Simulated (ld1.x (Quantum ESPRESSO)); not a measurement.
# Pseudopotential generation for Ag: PAW, PBEsol

Aim: build the potential from the settings below, then test how well it stands in for the atom: other configurations, scattering, ghost states and the plane-wave cutoff that it needs.

Program: ld1.x (Quantum ESPRESSO) 7.5. Reference atom: PBEsol, fully relativistic, spherical and spin-unpolarised. All values are calculated.

### 1 The atom and the settings

Typed settings, in words:

```
element                 : silver (Ag, Z = 47)
type                    : PAW
frozen core             : [Ar] 3d10
valence charge          : 19
reference configuration : 4s2 4p6 4d10 5s0 5p1
partial waves           : 4s (bound): rcut 1.20, rcutus 1.35 bohr; 5s (bound, empty): rcut 1.20, rcutus 1.35 bohr; 4p (bound): rcut 1.35, rcutus 1.45 bohr; 5p (bound): rcut 1.35, rcutus 1.45 bohr; 4d (bound): rcut 1.15, rcutus 1.45 bohr; 4d channel at 0.95 Ry: rcut 1.15, rcutus 1.45 bohr
local potential         : all-electron potential smoothed inside 1.05 bohr (lloc = -1)
core correction         : Bessel-smoothed model core inside 1.15 bohr
augmentation charge     : PSQ, inside the norm-conserving radii
```

The nodes and maxima of the atom's own shells, from an earlier all-electron run, set the scale for the radii.

All-electron outer shells of the reference configuration (PBEsol, scalar-relativistic, ld1.x):

```tsv
shell	level (eV)	outermost node (bohr)	outermost maximum (bohr)
3p	-559.18	0.15	0.32
3d	-360.45	–	0.27
4s	-97.00	0.44	0.82
4p	-60.57	0.44	0.87
4d	-9.45	0.43	1.04
5s	-5.78	1.11	2.43
5p	-1.68	1.25	3.53
```

### 2 The generation run

Ag.in reads:

```
 &input
   title='Ag', zed=47., rel=2, dft='PBESOL', iswitch=3,
   config='[Kr] 4d10 5s0 5p1', rel_dist='average',
   nld=5, rlderiv=1.60, eminld=-9.0, emaxld=5.0, deld=0.04
 /
 &inputp
   pseudotype=3, lpaw=.true., tm=.true., lloc=-1, rcloc=1.05,
   nlcc=.true., new_core_ps=.true., rcore=1.15,
   which_augfun='PSQ', rmatch_augfun_nc=.true.,
   file_pseudopw='Ag.UPF', file_wfcaegen='ae.wfc', file_wfcncgen='nc.wfc', file_beta='beta', file_chi='chi', file_wfcusgen='us.wfc'
 /
6
4S  1  0   2.00   0.00  1.20  1.35  0.0
5S  2  0   0.00   0.00  1.20  1.35  0.0
4P  2  1   6.00   0.00  1.35  1.45  0.0
5P  3  1   1.00   0.00  1.35  1.45  0.0
4D  3  2  10.00   0.00  1.15  1.45  0.0
4D  3  2   0.00   0.95  1.15  1.45  0.0
 &test
   configts(1)='4s2 4p6 4d10 5s0 5p1'
 /
```

Command:

```
$ ld1.x < Ag.in > Ag.out
```

What the program wrote to Ag.out (without the banner and most projector matrices):

```text
     Program LD1 v.7.5
     --------------------------- All-electron run ----------------------------

     Ag
     dirac relativistic calculation

     atomic number is 47.00
     dft =PBESOL   lsd =0 sic =0 latt =0  beta=0.20 tr2=1.0E-14
     Exchange-correlation= PBESOL
                           (   1   4  10   8   0   0   0)
     mesh =1237 r(mesh) =  99.46963 a.u. xmin = -7.00 dx = 0.01250
     1 Ry =  13.60569312 eV, c = 137.03599908

     n l j   nl                  e(Ry)          e(Ha)          e(eV)
     Spin orbit split results
     1 0 0.5 1S 1( 2.00)     -1859.7685      -929.8842    -25303.4389
     2 0 0.5 2S 1( 2.00)      -273.8914      -136.9457     -3726.4822
     2 1 0.5 2P 1( 2.00)      -254.5729      -127.2864     -3463.6402
     2 1 1.5 2P 1( 4.00)      -241.6975      -120.8487     -3288.4617
     3 0 0.5 3S 1( 2.00)       -50.3144       -25.1572      -684.5625
     3 1 0.5 3P 1( 2.00)       -42.6300       -21.3150      -580.0105
     3 1 1.5 3P 1( 4.00)       -40.3577       -20.1788      -549.0944
     4 0 0.5 4S 1( 2.00)        -7.1250        -3.5625       -96.9403
     4 1 0.5 4P 1( 2.00)        -4.7076        -2.3538       -64.0495
     4 1 1.5 4P 1( 4.00)        -4.3325        -2.1663       -58.9468
     3 2 1.5 3D 1( 4.00)       -26.7421       -13.3710      -363.8446
     3 2 2.5 3D 1( 6.00)       -26.2843       -13.1422      -357.6165
     4 2 1.5 4D 1( 4.00)        -0.7197        -0.3599        -9.7922
     4 2 2.5 4D 1( 6.00)        -0.6782        -0.3391        -9.2280
     5 0 0.5 5S 1( 0.00)        -0.4245        -0.2122        -5.7756
     5 1 0.5 5P 1( 0.33)        -0.1309        -0.0655        -1.7814
     5 1 1.5 5P 1( 0.67)        -0.1200        -0.0600        -1.6321
     Averaged results
     1 0     1S 1( 2.00)     -1859.7685      -929.8842    -25303.4389
     2 0     2S 1( 2.00)      -273.8914      -136.9457     -3726.4822
     2 1     2P 1( 6.00)      -245.9893      -122.9946     -3346.8546
     3 0     3S 1( 2.00)       -50.3144       -25.1572      -684.5625
     3 1     3P 1( 6.00)       -41.1151       -20.5576      -559.3998
     4 0     4S 1( 2.00)        -7.1250        -3.5625       -96.9403
     4 1     4P 1( 6.00)        -4.4575        -2.2288       -60.6477
     3 2     3D 1(10.00)       -26.4674       -13.2337      -360.1078
     4 2     4D 1(10.00)        -0.6948        -0.3474        -9.4537
     5 0     5S 1( 0.00)        -0.4245        -0.2122        -5.7756
     5 1     5P 1( 1.00)        -0.1236        -0.0618        -1.6819

     final scf error:  4.8E-15 reached in  32 iterations

     Etot =  -10629.131178 Ry,   -5314.565589 Ha, -144616.696969 eV

     Ekin =   11123.027540 Ry,    5561.513770 Ha,  151336.499308 eV
     Encl =  -25776.640457 Ry,  -12888.320229 Ha, -350709.059803 eV
     Eh   =    4318.095767 Ry,    2159.047884 Ha,   58750.685884 eV
     Exc  =    -293.614028 Ry,    -146.807014 Ha,   -3994.822358 eV

     normalization and overlap integrals

     s(1S/1S) =  1.000000  <r> =   0.0311  <r2> =    0.0013  r(max) =   0.0202
     s(2S/2S) =  1.000000  <r> =   0.1346  <r2> =    0.0214  r(max) =   0.1136
     s(2P/2P) =  1.000000  <r> =   0.1141  <r2> =    0.0160  r(max) =   0.0885
     s(2P/2P) =  1.000000  <r> =   0.1192  <r2> =    0.0173  r(max) =   0.0930
     s(3S/3S) =  1.000000  <r> =   0.3685  <r2> =    0.1555  r(max) =   0.3328
     s(3P/3P) =  1.000000  <r> =   0.3602  <r2> =    0.1509  r(max) =   0.3206
     s(3P/3P) =  1.000000  <r> =   0.3711  <r2> =    0.1600  r(max) =   0.3287
     s(4S/4S) =  1.000000  <r> =   0.9122  <r2> =    0.9440  r(max) =   0.8186
     s(4P/4P) =  1.000000  <r> =   0.9798  <r2> =    1.1017  r(max) =   0.8606
     s(4P/4P) =  1.000000  <r> =   1.0117  <r2> =    1.1752  r(max) =   0.8824
     s(3D/3D) =  1.000000  <r> =   0.3439  <r2> =    0.1410  r(max) =   0.2725
     s(3D/3D) =  1.000000  <r> =   0.3474  <r2> =    0.1437  r(max) =   0.2759
     s(4D/4D) =  1.000000  <r> =   1.3873  <r2> =    2.3762  r(max) =   1.0252
     s(4D/4D) =  1.000000  <r> =   1.4115  <r2> =    2.4663  r(max) =   1.0381
     s(5S/5S) =  1.000000  <r> =   3.0349  <r2> =   10.7065  r(max) =   2.4287
     s(5P/5P) =  1.000000  <r> =   4.6004  <r2> =   25.3701  r(max) =   3.4037
     s(5P/5P) =  1.000000  <r> =   4.8187  <r2> =   27.7917  r(max) =   3.6232

     ------------------------ End of All-electron run ------------------------

     --------------------- Generating PAW atomic setup --------------------

      Generating local potential from pseudized AE potential:
      Matching radius rcloc =   1.0500

      Local pseudo, rcloc= 1.051 Estimated cut-off energy=    22.74 Ry

      Computing core charge for nlcc:

       r > 1.16 : true rho core
      Core charge pseudized with two Bessel functions
      Integrated core pseudo-charge :   0.56

     Fully relativistic calculation: |psi|^2

     Wfc 4S LC norm =  0.99955783 SC norm =  0.00044101 missing  0.00000116
     Speed at rcutus      0.983 a.u.,  v/c =  0.007176,  (v/c)^2 = -0.00005149

     Wfc 5S LC norm =  0.99995907 SC norm =  0.00003753 missing  0.00000339
     Speed at rcutus      0.484 a.u.,  v/c =  0.003532,  (v/c)^2 =  0.00001247

     Wfc 4P LC norm =  0.99961609 SC norm =  0.00038320 missing  0.00000071
     Speed at rcutus      0.566 a.u.,  v/c =  0.004133,  (v/c)^2 = -0.00001708

     Wfc 4P LC norm =  0.99963652 SC norm =  0.00036014 missing  0.00000334
     Speed at rcutus      0.457 a.u.,  v/c =  0.003337,  (v/c)^2 = -0.00001113

     Wfc 5P LC norm =  0.99998366 SC norm =  0.00001412 missing  0.00000223
     Speed at rcutus      0.228 a.u.,  v/c =  0.001661,  (v/c)^2 =  0.00000276

     Wfc 5P LC norm =  0.99998535 SC norm =  0.00001117 missing  0.00000348
     Speed at rcutus      0.173 a.u.,  v/c =  0.001264,  (v/c)^2 =  0.00000160

     Wfc 4D LC norm =  0.99979001 SC norm =  0.00020990 missing  0.00000009
     Speed at rcutus      1.343 a.u.,  v/c =  0.009800,  (v/c)^2 =  0.00009603

     Wfc 4D LC norm =  0.99979588 SC norm =  0.00019120 missing  0.00001292
     Speed at rcutus      1.356 a.u.,  v/c =  0.009892,  (v/c)^2 =  0.00009785
      Wfc-us  4S rcutus= 1.350  Estimated cut-off energy=    29.50 Ry
      Wfc-us  5S rcutus= 1.350  Estimated cut-off energy=    57.66 Ry
      Wfc-us  4P rcutus= 1.455  Estimated cut-off energy=    39.83 Ry
      Wfc-us  4P rcutus= 1.455  Estimated cut-off energy=    39.57 Ry
      Wfc-us  5P rcutus= 1.455  Estimated cut-off energy=    71.67 Ry
      Wfc-us  5P rcutus= 1.455  Estimated cut-off energy=    69.78 Ry
      Wfc-us  4D rcutus= 1.455  Estimated cut-off energy=    54.29 Ry
      Wfc-us  4D rcutus= 1.455  Estimated cut-off energy=    54.21 Ry
      Wfc-us  4D rcutus= 1.455  Estimated cut-off energy=    62.54 Ry
      Wfc-us  4D rcutus= 1.455  Estimated cut-off energy=    61.87 Ry

     Required augmentation: PSQ   radius:    1.450000

     Q pseudized with Bessel functions
     Expected ecutrho=     357.1253 due to l1=  2   l2=  2

     Estimated PAW energy = -552.465162 Ryd

     The PAW screened D coefficients
    25.97037     8.64397     0.00000     0.00000     0.00000     0.00000
     0.00000     0.00000     0.00000     0.00000
     8.64397     2.87295     0.00000     0.00000     0.00000     0.00000
     0.00000     0.00000     0.00000     0.00000
     0.00000     0.00000     3.95630     0.00000     1.57715     0.00000
     0.00000     0.00000     0.00000     0.00000
     0.00000     0.00000     0.00000     4.45056     0.00000     1.36480
     0.00000     0.00000     0.00000     0.00000
     0.00000     0.00000     1.57715     0.00000     0.43443     0.00000
     0.00000     0.00000     0.00000     0.00000
     0.00000     0.00000     0.00000     1.36480     0.00000     0.33066
     0.00000     0.00000     0.00000     0.00000
     0.00000     0.00000     0.00000     0.00000     0.00000     0.00000
     0.41486     0.00000     0.34184     0.00000
     0.00000     0.00000     0.00000     0.00000     0.00000     0.00000
     0.00000     0.44516     0.00000     0.36068
     0.00000     0.00000     0.00000     0.00000     0.00000     0.00000
     0.34184     0.00000     0.28983     0.00000
     0.00000     0.00000     0.00000     0.00000     0.00000     0.00000
     0.00000     0.36068     0.00000     0.30145

     The PAW descreened D coefficients (US)
     3.30503     0.34437     0.00000     0.00000     0.00000     0.00000
     0.00000     0.00000     0.00000     0.00000
     0.34437     0.01145     0.00000     0.00000     0.00000     0.00000
     0.00000     0.00000     0.00000     0.00000
     0.00000     0.00000     4.58846     0.00000    -1.21995     0.00000
     0.00000     0.00000     0.00000     0.00000
     0.00000     0.00000     0.00000     3.96231     0.00000    69.66957
     0.00000     0.00000     0.00000     0.00000
     0.00000     0.00000    -1.21995     0.00000    -0.41184     0.00000
     0.00000     0.00000     0.00000     0.00000
     0.00000     0.00000     0.00000    69.66957     0.00000    -0.23399
     0.00000     0.00000     0.00000     0.00000
     0.00000     0.00000     0.00000     0.00000     0.00000     0.00000
     4.71434     0.00000     0.85277     0.00000
     0.00000     0.00000     0.00000     0.00000     0.00000     0.00000
     0.00000     3.70698     0.00000     0.46904
     0.00000     0.00000     0.00000     0.00000     0.00000     0.00000
     0.85277     0.00000     1.14829     0.00000
     0.00000     0.00000     0.00000     0.00000     0.00000     0.00000
     0.00000     0.46904     0.00000     1.06898

     ------------------- End of pseudopotential generation -------------------

     [... the all-electron block is printed once more ...]


     Computing logarithmic derivative in   1.59779
     Computing logarithmic derivative in   1.59779
     Computing the partial wave expansion
     R is outside the sphere for l=    0 j= 0.50
     R is outside the sphere for l=    0 j= 0.50
     R is outside the sphere for l=    1 j= 0.50
     R is outside the sphere for l=    1 j= 0.50
     R is outside the sphere for l=    1 j= 1.50
     R is outside the sphere for l=    1 j= 1.50
     R is outside the sphere for l=    2 j= 1.50
     R is outside the sphere for l=    2 j= 1.50
     R is outside the sphere for l=    2 j= 2.50
     R is outside the sphere for l=    2 j= 2.50

     ---------------------- Testing the pseudopotential ----------------------

     Ag
     dirac relativistic calculation

     atomic number is 47.00   valence charge is 19.00
     dft = SLA  PW   PSX  PSC   lsd =0 sic =0 latt =0  beta=0.20 tr2=1.0E-14
     mesh =1237 r(mesh) =  99.46963 xmin = -7.00 dx = 0.01250

     n l  j  nl             e AE (Ry)       e PS (Ry)    De AE-PS (Ry)
     1 0 0.5 4S   1( 2.00)       -7.12498       -7.12499        0.00001
     2 1 0.5 4P   1( 2.00)       -4.70755       -4.70757        0.00001
     2 1 1.5 4P   1( 4.00)       -4.33251       -4.33253        0.00001
     3 2 1.5 4D   1( 4.00)       -0.71971       -0.71972        0.00001
     3 2 2.5 4D   1( 6.00)       -0.67825       -0.67827        0.00002
     2 0 0.5 5S   1( 0.00)       -0.42450       -0.42450       -0.00000
     3 1 0.5 5P   1( 0.33)       -0.13093       -0.13093       -0.00000
     3 1 1.5 5P   1( 0.67)       -0.11996       -0.11996        0.00000

     eps = 8.5E-15  iter = 51

     Etot =  -10629.131178 Ry,   -5314.565589 Ha, -144616.696969 eV
     Etotps =  -552.465201 Ry,    -276.232601 Ha,   -7516.671987 eV

     Ekin =     397.038959 Ry,     198.519480 Ha,    5401.990235 eV
     Encl =    -910.745039 Ry,    -455.372520 Ha,  -12391.317520 eV
     Ehrt =     254.855028 Ry,     127.427514 Ha,    3467.479302 eV
     Ecxc =    -293.614149 Ry,    -146.807074 Ha,   -3994.824006 eV
     (Ecc =      -0.579781 Ry,      -0.289890 Ha,      -7.888316 eV)

     ---------------------- End of pseudopotential test ----------------------
```

Wall time 5.6 s (1 thread, shared host). This counts the later configuration tests of the new file too.

(Part 1 of 2 ends here.)
